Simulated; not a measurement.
# The Ge atom under LDA: one spin start

A free germanium atom, as needed for binding energies. It is solved at Γ with spin polarisation and no symmetry, from 0 unpaired electrons. The moment is free to change.

Method: DFT LDA (PW92), plane waves (420 eV) with PAW, scalar-relativistic; PAW files made under PBE, frozen cores solved again for the functional.

## Step 1: The system as given

Periodic box: 14.0 × 14.4 × 14.8 Å.

Coordinates:

```
Ge
1.0
    14.00000    0.00000    0.00000
     0.00000   14.40000    0.00000
     0.00000    0.00000   14.80000
Ge
1
Direct
  0.50000 0.50000 0.50000
```

## Step 2: From a moment of 0 μB

Contents of input.yaml:

```yaml
crystal:
  lattice:
    - [14.0, 0.0, 0.0]
    - [0.0, 14.4, 0.0]
    - [0.0, 0.0, 14.8]
  atoms:
    - { symbol: Ge, position: [0.5, 0.5, 0.5], spin: 0.01 }
  symmetry: { detect: false, time_reversal: true }
hamiltonian:
  xc: lda
  pseudopotentials:
    kind: paw
    paw:
      Ge: "pseudopotentials/Ge.paw"
basis:
  ecutwfc: 420
  fft_grid_basis: typed
kpoints:
  mp_grid: { grid: [1, 1, 1], shift: [0, 0, 0] }
magnetization:
  spin_polarized: true
scf:
  occupations: { method: fermi_dirac, width: 0.01 }
```

Command:

```sh
$ dft run input.yaml --threads 4 --pin off --max-ram 8192MiB --backend cpu --events-out ev --progress --plain --runs-dir out
```

Log:

```text
Warning: <dir> the record states the generating functional pbe (its physics header spells it `PBE`), which answers neither for hamiltonian.xc's functional nor for the lda family's — results may be inconsistent (PPs are generated against a specific XC)
Warning: RAYON_NUM_THREADS=4 ignored (pool sized by the plan → 4); use --threads N
Engine: dft, x86_64-unknown-linux-gnu
Pseudopotentials: kind: paw
Pseudopotential: Ge, paw, valence charge 14, recommended cutoff 420 eV (normal), <dir>
Functional definition: SPW92
  exchange = slater_x
  correlation = pw_c
Crystal: 1 atoms, lattice volume = 2983.680 Å³
Basis set: ecut = 420 eV, 58327 PW (Γ)
Bands: 12, of which v1, the nominal top of the filled ones, is band 7 counted from 1 (6 counted from 0)
Symmetry: 1 space group operations
k-points: 1
Non-local potential: Ge, projectors of the file, l = 0: 2, l = 1: 2, l = 2: 3, l = 3: 1
PAW form: soft (Blöchl's): semilocal exchange-correlation on the pseudo side does not see the compensation charge
PAW frozen core: Ge, regenerated for the run's functional, and the local potential with it (the file was generated under x = pbe(κ = 0.804, μ = 0.2195149727645171), c = pbe(β = 0.06672455060314922))
PAW one-centre angular grid: Ge, 590 points (default); XC on 64 Gauss nodes
Initial density: superposition of atomic densities (neutral atoms: chi_scale 0, normalization atom)
Starting moments: Σ|m| = 0.01 μB on 1 of 1 site
Initial wavefunctions: pseudopotential atomic-orbital guess
Functional: x = slater, c = lda
iter 1 solved again at ethr=2.14e-5 eV; its pass at ethr=3.10e-3 eV (dr2=3.00e-3 eV) is discarded
SCF iter   1: F=—  HF=-4210.568136 eV  |F-HF|=—  |Δ(HF+E_count)|=         —  Δρ=3.55e-4 (↑3.55e-4 ↓2.10e-4)  dr2=3.32e-3  dr2_m=1.51e-3  M=0.158 μB ∫|m|=0.158 μB  β_m=1.00  ethr=2.14e-5  ⟨swp⟩=5.0  Hψ=208  notcnv=0
preconditioner: auto → Resta (q_TF=auto, 1.116 Å⁻¹)  ε∞=1.0  [insulator: Δε(μ)=7.924 eV  Ē_g=10.022 eV  σ=0.010 eV  W_gap=0.64  n_scr=80 (ndim 8)  ℏωp=1.4 eV  f_vac=0.928  D(μ)=132.92/eV (n_scr^D=1160)  ε∞_Penn≈1.0  vacuum switching on, ρ_ref=7.3e-3 e/Å³]
spin=Collinear: Resta preconditioning applied to the charge; magnetization (m = ρ↑ − ρ↓) channel mixes plain (no charge-response kernel on spin).
SCF iter   2: F=—  HF=-4210.635823 eV  |F-HF|=—  |Δ(HF+E_count)|=   6.77e-2  Δρ=2.87e-3 (↑2.87e-3 ↓2.79e-3)  dr2=1.27e-3  dr2_m=2.19e-1  M=1.999 μB ∫|m|=1.999 μB  β_m=1.00  ethr=2.14e-5  ⟨swp⟩=3.5  Hψ=41  notcnv=0
SCF iter   3: F=—  HF=-4211.149638 eV  |F-HF|=—  |Δ(HF+E_count)|=   5.14e-1  Δρ=2.05e-4 (↑2.05e-4 ↓1.74e-4)  dr2=1.79e-3  dr2_m=8.91e-4  M=2.000 μB ∫|m|=2.000 μB  β_m=1.00  ethr=9.05e-6  ⟨swp⟩=7.5  Hψ=83  notcnv=0
SCF iter   4: F=—  HF=-4211.150499 eV  |F-HF|=—  |Δ(HF+E_count)|=   8.61e-4  Δρ=9.58e-5 (↑9.58e-5 ↓4.73e-5)  dr2=1.98e-3  dr2_m=3.24e-5  M=2.000 μB ∫|m|=2.000 μB  β_m=1.00  ethr=9.05e-6  ⟨swp⟩=4.5  Hψ=47  notcnv=0
SCF iter   5: F=—  HF=-4211.150600 eV  |F-HF|=—  |Δ(HF+E_count)|=   1.01e-4  Δρ=2.11e-4 (↑2.11e-4 ↓5.13e-5)  dr2=3.95e-3  dr2_m=2.31e-4  M=2.000 μB ∫|m|=2.000 μB  β_m=1.00  ethr=9.05e-6  ⟨swp⟩=1.0  Hψ=24  notcnv=0
SCF iter   6: F=—  HF=-4211.152043 eV  |F-HF|=—  |Δ(HF+E_count)|=   1.44e-3  Δρ=9.19e-4 (↑9.19e-4 ↓8.87e-5)  dr2=4.70e-2  dr2_m=4.84e-3  M=2.000 μB ∫|m|=2.000 μB  β_m=1.00  ethr=9.05e-6  ⟨swp⟩=1.5  Hψ=28  notcnv=0
SCF iter   7: F=—  HF=-4211.174779 eV  |F-HF|=—  |Δ(HF+E_count)|=   2.27e-2  Δρ=2.29e-3 (↑2.29e-3 ↓3.88e-4)  dr2=3.27e-1  dr2_m=2.55e-2  M=2.000 μB ∫|m|=2.000 μB  β_m=1.00  ethr=9.05e-6  ⟨swp⟩=6.5  Hψ=64  notcnv=0
SCF iter   8: F=—  HF=-4211.207776 eV  |F-HF|=—  |Δ(HF+E_count)|=   3.30e-2  Δρ=1.77e-3 (↑1.77e-3 ↓1.09e-3)  dr2=3.58e-1  dr2_m=6.33e-3  M=2.000 μB ∫|m|=2.002 μB  β_m=1.00  ethr=9.05e-6  ⟨swp⟩=9.5  Hψ=86  notcnv=0
SCF iter   9: F=—  HF=-4211.209172 eV  |F-HF|=—  |Δ(HF+E_count)|=   1.40e-3  Δρ=1.71e-3 (↑1.71e-3 ↓1.18e-3)  dr2=3.61e-1  dr2_m=5.46e-3  M=2.000 μB ∫|m|=2.002 μB  β_m=1.00  ethr=9.05e-6  ⟨swp⟩=5.0  Hψ=56  notcnv=0  defer=2
SCF iter  10: F=—  HF=-4211.210072 eV  |F-HF|=—  |Δ(HF+E_count)|=   9.00e-4  Δρ=1.69e-3 (↑1.69e-3 ↓1.20e-3)  dr2=3.63e-1  dr2_m=5.11e-3  M=2.000 μB ∫|m|=2.002 μB  β_m=1.00  ethr=9.05e-6  ⟨swp⟩=2.0  Hψ=35  notcnv=0  defer=2
SCF iter  11: F=—  HF=-4211.211269 eV  |F-HF|=—  |Δ(HF+E_count)|=   1.20e-3  Δρ=1.69e-3 (↑1.69e-3 ↓1.21e-3)  dr2=3.65e-1  dr2_m=5.02e-3  M=2.000 μB ∫|m|=2.002 μB  β_m=1.00  ethr=9.05e-6  ⟨swp⟩=3.0  Hψ=33  notcnv=0  defer=2
SCF iter  12: F=—  HF=-4211.211527 eV  |F-HF|=—  |Δ(HF+E_count)|=   2.58e-4  Δρ=1.69e-3 (↑1.69e-3 ↓1.22e-3)  dr2=3.66e-1  dr2_m=5.04e-3  M=2.000 μB ∫|m|=2.002 μB  β_m=1.00  ethr=9.05e-6  ⟨swp⟩=1.5  Hψ=23  notcnv=0  defer=2
SCF iter  13: F=—  HF=-4211.204868 eV  |F-HF|=—  |Δ(HF+E_count)|=   6.66e-3  Δρ=1.64e-3 (↑1.64e-3 ↓1.19e-3)  dr2=3.48e-1  dr2_m=4.76e-3  M=2.000 μB ∫|m|=2.002 μB  β_m=1.00  ethr=9.05e-6  ⟨swp⟩=3.5  Hψ=37  notcnv=0  defer=2
SCF iter  14: F=—  HF=-4211.195782 eV  |F-HF|=—  |Δ(HF+E_count)|=   9.09e-3  Δρ=1.59e-3 (↑1.59e-3 ↓1.14e-3)  dr2=3.24e-1  dr2_m=4.59e-3  M=2.000 μB ∫|m|=2.002 μB  β_m=1.00  ethr=9.05e-6  ⟨swp⟩=3.5  Hψ=43  notcnv=0  defer=2
SCF iter  15: F=—  HF=-4211.180747 eV  |F-HF|=—  |Δ(HF+E_count)|=   1.50e-2  Δρ=1.55e-3 (↑1.55e-3 ↓1.01e-3)  dr2=2.90e-1  dr2_m=5.07e-3  M=2.000 μB ∫|m|=2.002 μB  β_m=1.00  ethr=9.05e-6  ⟨swp⟩=6.0  Hψ=64  notcnv=0  defer=2
SCF iter  16: F=—  HF=-4211.133341 eV  |F-HF|=—  |Δ(HF+E_count)|=   4.74e-2  Δρ=1.73e-3 (↑1.73e-3 ↓6.46e-4)  dr2=1.39e-1  dr2_m=2.48e-2  M=2.000 μB ∫|m|=2.000 μB  β_m=1.00  ethr=9.05e-6  ⟨swp⟩=6.5  Hψ=67  notcnv=0  defer=2
SCF iter  17: F=—  HF=-4211.184477 eV  |F-HF|=—  |Δ(HF+E_count)|=   5.11e-2  Δρ=3.56e-3 (↑3.56e-3 ↓2.89e-4)  dr2=5.71e-1  dr2_m=8.96e-2  M=2.000 μB ∫|m|=2.000 μB  β_m=1.00  ethr=9.05e-6  ⟨swp⟩=5.5  Hψ=70  notcnv=0  defer=2
SCF iter  18: F=—  HF=-4211.247835 eV  |F-HF|=—  |Δ(HF+E_count)|=   6.34e-2  Δρ=2.33e-3 (↑2.33e-3 ↓1.05e-3)  dr2=4.93e-1  dr2_m=1.49e-2  M=2.000 μB ∫|m|=2.001 μB  β_m=1.00  ethr=9.05e-6  ⟨swp⟩=6.0  Hψ=83  notcnv=0  defer=2
SCF iter  19: F=—  HF=-4211.168824 eV  |F-HF|=—  |Δ(HF+E_count)|=   7.90e-2  Δρ=1.38e-3 (↑1.38e-3 ↓9.38e-4)  dr2=2.25e-1  dr2_m=4.47e-3  M=2.000 μB ∫|m|=2.000 μB  β_m=1.00  ethr=9.05e-6  ⟨swp⟩=5.5  Hψ=73  notcnv=0  defer=2
SCF iter  20: F=—  HF=-4211.166112 eV  |F-HF|=—  |Δ(HF+E_count)|=   2.71e-3  Δρ=1.38e-3 (↑1.38e-3 ↓8.96e-4)  dr2=2.22e-1  dr2_m=3.75e-3  M=2.000 μB ∫|m|=2.000 μB  β_m=1.00  ethr=9.05e-6  ⟨swp⟩=3.0  Hψ=37  notcnv=0  defer=2
SCF iter  21: F=—  HF=-4211.159542 eV  |F-HF|=—  |Δ(HF+E_count)|=   6.57e-3  Δρ=1.31e-3 (↑1.31e-3 ↓8.76e-4)  dr2=2.06e-1  dr2_m=3.36e-3  M=2.000 μB ∫|m|=2.001 μB  β_m=1.00  ethr=9.05e-6  ⟨swp⟩=1.5  Hψ=27  notcnv=0  defer=2
SCF iter  22: F=—  HF=-4211.139618 eV  |F-HF|=—  |Δ(HF+E_count)|=   1.99e-2  Δρ=1.01e-3 (↑1.01e-3 ↓7.46e-4)  dr2=1.29e-1  dr2_m=2.23e-3  M=2.000 μB ∫|m|=2.000 μB  β_m=1.00  ethr=9.05e-6  ⟨swp⟩=4.0  Hψ=43  notcnv=0  defer=2
SCF iter  23: F=—  HF=-4211.117908 eV  |F-HF|=—  |Δ(HF+E_count)|=   2.17e-2  Δρ=1.08e-3 (↑1.08e-3 ↓4.10e-4)  dr2=2.89e-2  dr2_m=1.39e-2  M=2.000 μB ∫|m|=2.000 μB  β_m=1.00  ethr=9.05e-6  ⟨swp⟩=4.5  Hψ=61  notcnv=0  defer=2
SCF iter  24: F=—  HF=-4211.207185 eV  |F-HF|=—  |Δ(HF+E_count)|=   8.93e-2  Δρ=3.79e-3 (↑3.79e-3 ↓8.58e-5)  dr2=6.86e-1  dr2_m=9.45e-2  M=2.000 μB ∫|m|=2.000 μB  β_m=0.30  ethr=9.05e-6  ⟨swp⟩=5.5  Hψ=61  notcnv=0  defer=2
Mixer restart at iter 24: flushing history
spin-set hold released at iteration 24 (site moments' squared step at or under half its running peak, from the soft ceiling on): the magnetisation degrees of freedom join the quasi-Newton model from the next iteration; the mixer history was flushed
SCF iter  25: F=—  HF=-4211.161175 eV  |F-HF|=—  |Δ(HF+E_count)|=   4.60e-2  Δρ=2.43e-3 (↑2.43e-3 ↓5.87e-5)  dr2=2.77e-1  dr2_m=3.97e-2  M=2.000 μB ∫|m|=2.000 μB  β_m=0.29  ethr=9.05e-6  ⟨swp⟩=4.5  Hψ=64  notcnv=0  defer=2
SCF iter  26: F=—  HF=-4211.151435 eV  |F-HF|=—  |Δ(HF+E_count)|=   9.74e-3  Δρ=9.05e-4 (↑9.05e-4 ↓5.66e-5)  dr2=3.87e-2  dr2_m=5.39e-3  M=2.000 μB ∫|m|=2.000 μB  β_m=0.25  ethr=9.05e-6  ⟨swp⟩=3.0  Hψ=68  notcnv=0  defer=2
SCF iter  27: F=—  HF=-4211.150181 eV  |F-HF|=—  |Δ(HF+E_count)|=   1.25e-3  Δρ=4.21e-4 (↑4.21e-4 ↓4.35e-5)  dr2=8.41e-3  dr2_m=1.17e-3  M=2.000 μB ∫|m|=2.000 μB  β_m=0.63  ethr=9.05e-6  ⟨swp⟩=1.5  Hψ=27  notcnv=0  defer=2
SCF iter  28: F=—  HF=-4211.150337 eV  |F-HF|=—  |Δ(HF+E_count)|=   1.56e-4  Δρ=4.58e-4 (↑4.58e-4 ↓1.05e-5)  dr2=9.65e-3  dr2_m=1.47e-3  M=2.000 μB ∫|m|=2.000 μB  β_m=0.39  ethr=9.05e-6  ⟨swp⟩=2.5  Hψ=29  notcnv=0  defer=2
SCF iter  29: F=—  HF=-4211.150116 eV  |F-HF|=—  |Δ(HF+E_count)|=   2.20e-4  Δρ=2.69e-4 (↑2.69e-4 ↓9.37e-6)  dr2=3.25e-3  dr2_m=5.23e-4  M=2.000 μB ∫|m|=2.000 μB  β_m=0.39  ethr=9.05e-6  ⟨swp⟩=1.5  Hψ=23  notcnv=0  defer=2
SCF iter  30: F=—  HF=-4211.150090 eV  |F-HF|=—  |Δ(HF+E_count)|=   2.67e-5  Δρ=1.69e-4 (↑1.69e-4 ↓5.58e-6)  dr2=1.39e-3  dr2_m=1.84e-4  M=2.000 μB ∫|m|=2.000 μB  β_m=0.33  ethr=9.05e-6  ⟨swp⟩=2.5  Hψ=29  notcnv=0  defer=2
SCF iter  31: F=—  HF=-4211.150040 eV  |F-HF|=—  |Δ(HF+E_count)|=   4.94e-5  Δρ=3.66e-5 (↑3.66e-5 ↓2.82e-6)  dr2=7.04e-5  dr2_m=7.97e-6  M=2.000 μB ∫|m|=2.000 μB  β_m=0.30  ethr=9.05e-6  ⟨swp⟩=1.5  Hψ=23  notcnv=0  defer=2
SCF iter  32: F=—  HF=-4211.150027 eV  |F-HF|=—  |Δ(HF+E_count)|=   1.28e-5  Δρ=2.48e-5 (↑2.48e-5 ↓1.91e-6)  dr2=2.52e-5  dr2_m=4.84e-6  M=2.000 μB ∫|m|=2.000 μB  β_m=0.36  ethr=5.03e-7  ⟨swp⟩=1.5  Hψ=25  notcnv=0  defer=2
SCF iter  33: F=—  HF=-4211.150028 eV  |F-HF|=—  |Δ(HF+E_count)|=   3.38e-7  Δρ=2.16e-5 (↑2.16e-5 ↓1.28e-6)  dr2=1.99e-5  dr2_m=3.57e-6  M=2.000 μB ∫|m|=2.000 μB  β_m=0.68  ethr=1.80e-7  ⟨swp⟩=1.5  Hψ=23  notcnv=0  defer=2
SCF iter  34: F=—  HF=-4211.150028 eV  |F-HF|=—  |Δ(HF+E_count)|=   1.56e-7  Δρ=6.72e-6 (↑6.72e-6 ↓3.83e-7)  dr2=1.94e-6  dr2_m=3.41e-7  M=2.000 μB ∫|m|=2.000 μB  β_m=0.57  ethr=1.42e-7  ⟨swp⟩=1.5  Hψ=23  notcnv=0  defer=2
iter 35 did not close the SCF: its close was put off for the exchange–correlation potential of the local minority spin (scf_convergence_deferred on its scf_iter line)
SCF iter  35: F=-4211.150028 eV  HF=-4211.150028 eV  |F-HF|=6.65e-9  |Δ(HF+E_count)|=   9.77e-9  Δρ=8.79e-7 (↑8.79e-7 ↓1.20e-7)  dr2=3.46e-8  dr2_m=5.53e-9  M=2.000 μB ∫|m|=2.000 μB  β_m=0.42  ethr=7.14e-10  ⟨swp⟩=1.0  Hψ=55  notcnv=0
Mixer restart at iter 35: flushing history
SCF iter  36: F=—  HF=-4211.150024 eV  |F-HF|=—  |Δ(HF+E_count)|=         —  Δρ=9.71e-7 (↑9.71e-7 ↓1.27e-7)  dr2=4.13e-8  dr2_m=7.38e-9  M=2.000 μB ∫|m|=2.000 μB  β_m=0.42  ethr=2.89e-8  ⟨swp⟩=2.0  Hψ=24  notcnv=0  defer=2
iter 37 did not close the SCF: its close was put off for the readings that it lacked (scf_convergence_deferred on its scf_iter line)
SCF iter  37: F=-4211.150024 eV  HF=-4211.150024 eV  |F-HF|=2.37e-8  |Δ(HF+E_count)|=   1.56e-9  Δρ=1.38e-6 (↑1.38e-6 ↓1.02e-7)  dr2=9.24e-8  dr2_m=1.20e-8  M=2.000 μB ∫|m|=2.000 μB  β_m=0.42  ethr=2.95e-10  ⟨swp⟩=2.0  Hψ=34  notcnv=0
iter 38 did not close the SCF: its close was put off for the readings that it lacked (scf_convergence_deferred on its scf_iter line)
SCF iter  38: F=-4211.150024 eV  HF=-4211.150024 eV  |F-HF|=2.07e-10  |Δ(HF+E_count)|=   3.51e-9  Δρ=1.20e-7 (↑1.20e-7 ↓7.17e-8)  dr2=4.25e-10  dr2_m=2.15e-10  M=2.000 μB ∫|m|=2.000 μB  β_m=0.65  ethr=2.95e-10  ⟨swp⟩=1.0  Hψ=54  notcnv=0
iter 39 did not close the SCF: its close was put off for the readings that it lacked (scf_convergence_deferred on its scf_iter line)
SCF iter  39: F=-4211.150024 eV  HF=-4211.150024 eV  |F-HF|=1.86e-10  |Δ(HF+E_count)|=  2.98e-10  Δρ=1.26e-7 (↑1.26e-7 ↓1.60e-8)  dr2=6.96e-10  dr2_m=1.14e-10  M=2.000 μB ∫|m|=2.000 μB  β_m=0.65  ethr=3.04e-12  ⟨swp⟩=1.0  Hψ=64  notcnv=0
iter 40 did not close the SCF: its close was put off for the readings that it lacked (scf_convergence_deferred on its scf_iter line)
SCF iter  40: F=-4211.150024 eV  HF=-4211.150024 eV  |F-HF|=5.91e-11  |Δ(HF+E_count)|=  1.82e-11  Δρ=5.52e-8 (↑5.52e-8 ↓9.53e-9)  dr2=1.37e-10  dr2_m=1.94e-11  M=2.000 μB ∫|m|=2.000 μB  β_m=0.47  ethr=3.04e-12  ⟨swp⟩=1.0  Hψ=55  notcnv=0
SCF iter  41: F=-4211.150024 eV  HF=-4211.150024 eV  |F-HF|=1.09e-11  |Δ(HF+E_count)|=  1.36e-11  Δρ=2.87e-8 (↑2.87e-8 ↓5.25e-9)  dr2=3.45e-11  dr2_m=5.82e-12  M=2.000 μB ∫|m|=2.000 μB  ethr=1.00e-12  ⟨swp⟩=1.0  Hψ=54  notcnv=0
SCF 1 converged in 41 iterations: F = -4211.150024 eV  dr2 = 3.45e-11
iteration 41: the least curvature of the free energy that was read at this close is 0.736 (0.906 in the run's own bands): not negative
smearing (spin ↑): bands 6 to 8 share 2.000 electrons (bands counted from 0; each is filled to between 0.6666 and 0.6667 of a full level; at each k-point the levels lie within 3.0e-6 eV, against a smearing width of 0.0100 eV). The entropy term TS of this state is 0.0191 eV
SCF converged after 41 iterations
Magnetization: 2.0000 μB (8.0000 up, 6.0000 down)
Absolute magnetization: 2.0043 μB (∫|ρ↑−ρ↓|, with the PAW one-centre terms)
Spin contamination: 0.0003 ħ² per cell (⟨S²⟩ above its minimum at these occupations)
Per-site moments (μB) at R_I (Å): [(1.9999495126864923, 5.775)]
Free energy (F): -4211.150024 eV
Harris-Foulkes:  -4211.150024 eV  (|F-HF|=1.09e-11)
Internal energy: -4211.130928 eV  (E = F + TS)
E sigma→0 (E₀):  -4211.140476 eV
Entropy (-TS):   -0.019095 eV (-19.095 meV/atom)
Fermi energy:    -4.357471 eV
--- Per-component energies (eV) ---
  E_band       = -324.753370
  E_kinetic    = 108.387299
  E_local      = -4422.845887  (includes V_loc(G=0)·N_el)
  E_nonlocal   = 416.335287
  E_hartree    = 1970.139418
  E_xc         = -71.309772
  E_vxc        = -59.948218  (∫ρ·V_xc dr)
  E_paw        = -1935.844191  (= ΣΔE_a)
  E_vpaw       = -306.961049  (= ΣTr[D̂ρ^β])
  E_aug_tail   = 0.000287  (compensation charges beyond the density's cutoff)
  E_ewald      = -277.901696
  E_core_change = 1.908326  (= ΣΔE_core)
  E_smearing   = -0.019095  (= −TS)
  E_closure    = -0.000000  (closes the sum)
  Σ components = -4211.150024   (vs F -4211.150024, Δ=0.00e0)
--- Band table (eV) ---
  k-point 0 ↑: bands = ["-29.3604", "-29.3604", "-29.3603", "-29.3603", "-29.3603", "-12.2623", "-4.3644", "-4.3644", "-4.3644", "-0.4442", "0.3826", "0.5135"]
  k-point 0 ↓: bands = ["-29.1910", "-29.1910", "-29.1910", "-29.1910", "-29.1910", "-11.0055", "-3.1444", "-3.1444", "-3.1444", "-0.2697", "0.4807", "0.5880"]
```

Run time: 13 s. Hardware: 4 threads of Intel Xeon 6975P-C (Granite Rapids), shared host; peak memory 1.4 GiB.

## Step 3: Results

| quantity | value |
| --- | --- |
| start 0: end moment | 2.00 μB |
| gap between levels | none (levels filled in part) |
| above diamond | 4.58 eV/atom |

The moment moves from 0 to 2.00 μB. It lies 4.58 eV above the element's usual form at the same level (diamond, from a run of its own). If this is the atom's lowest state, that is the cohesive energy, without zero-point motion.
